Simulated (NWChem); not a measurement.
System meant: C$_{4}$H$_{8}$; SMILES C=CCC

Input file for NWChem:

```
start job
memory heap 200 mb stack 900 mb global 1100 mb
geometry units angstroms noautoz
  C      0.047291     1.864571    -0.275826
  C      0.196102     0.721484     0.395690
  C     -0.574644    -0.538954     0.153948
  C      0.316020    -1.723280    -0.210069
  H     -0.689736     1.962364    -1.080188
  H      0.651865     2.746154    -0.046652
  H      0.952397     0.674208     1.191484
  H     -1.144756    -0.788168     1.067671
  H     -1.320433    -0.366463    -0.639684
  H      0.880240    -1.525965    -1.134634
  H     -0.277738    -2.637219    -0.364104
  H      1.049002    -1.933931     0.585194
end
basis spherical
  * library def2-svp
end
dft
  xc xpbe96 cpbe96
  iterations 4
  mulliken
end
task dft energy
```

End of the output:

```
    Atom       Charge   Shell Charges
 -----------   ------   -------------------------------------------------------
    1 C    6     6.07   1.97  0.61  0.32  1.87  1.25  0.07
    2 C    6     6.03   1.97  0.62  0.30  1.88  1.18  0.09
    3 C    6     6.05   1.96  0.58  0.29  1.93  1.20  0.09
    4 C    6     6.06   1.96  0.58  0.30  1.89  1.25  0.07
    5 H    1     0.98   0.63  0.28  0.07
    6 H    1     0.97   0.63  0.28  0.07
    7 H    1     0.98   0.64  0.27  0.07
    8 H    1     0.96   0.64  0.26  0.07
    9 H    1     0.97   0.64  0.27  0.06
   10 H    1     0.97   0.64  0.27  0.06
   11 H    1     0.97   0.64  0.27  0.06
   12 H    1     0.97   0.64  0.27  0.06

 center of mass
 --------------
 x =  -0.00261529 y =   0.06314495 z =   0.01380844

 moments of inertia (a.u.)
 ------------------
         437.058963333725           0.000000000000          -0.000000000002
           0.000000000000          78.799060125109          -0.000000000001
          -0.000000000002          -0.000000000001         447.682804786606

     Multipole analysis of the density
     ---------------------------------

     L   x y z        total         alpha         beta         nuclear
     -   - - -        -----         -----         ----         -------
     0   0 0 0      0.000000    -16.000000    -16.000000     32.000000

     1   1 0 0     -0.020843     -0.010421     -0.010421      0.000000
     1   0 1 0     -0.157191     -0.078596     -0.078596      0.000000
     1   0 0 1      0.037938      0.018969      0.018969     -0.000000

     2   2 0 0    -20.023083    -27.304360    -27.304360     34.585636
     2   1 1 0      0.446164      0.357083      0.357083     -0.268001
     2   1 0 1      0.804978     -0.614422     -0.614422      2.033823
     2   0 2 0    -19.799815   -133.405022   -133.405022    247.010230
     2   0 1 1     -0.411096      0.232679      0.232679     -0.876454
     2   0 0 2    -19.901123    -23.621558    -23.621558     27.341992

 ------------------------------------------------------------------------
 dft energy failed                                                                                  0
 ------------------------------------------------------------------------
 ------------------------------------------------------------------------
  current input line :
    25: task dft energy
 ------------------------------------------------------------------------
 ------------------------------------------------------------------------
 This type of error is most commonly associated with calculations not reaching convergence criteria
 ------------------------------------------------------------------------
 For more information see the NWChem manual at https://nwchemgit.github.io

0:dft energy failed:Received an Error in Communication
```

Can this run be used? If not, why, and what is the fix?

The run did not converge; its last values are not results. Cause: the SCF was allowed too few iterations. This input runs:
```
start job
memory heap 200 mb stack 900 mb global 1100 mb
geometry units angstroms noautoz
  C      0.047291     1.864571    -0.275826
  C      0.196102     0.721484     0.395690
  C     -0.574644    -0.538954     0.153948
  C      0.316020    -1.723280    -0.210069
  H     -0.689736     1.962364    -1.080188
  H      0.651865     2.746154    -0.046652
  H      0.952397     0.674208     1.191484
  H     -1.144756    -0.788168     1.067671
  H     -1.320433    -0.366463    -0.639684
  H      0.880240    -1.525965    -1.134634
  H     -0.277738    -2.637219    -0.364104
  H      1.049002    -1.933931     0.585194
end
basis spherical
  * library def2-svp
end
dft
  xc xpbe96 cpbe96
  iterations 150
  mulliken
end
task dft energy
```
It converges to -156.87401 Ha (PBE/def2-SVP).
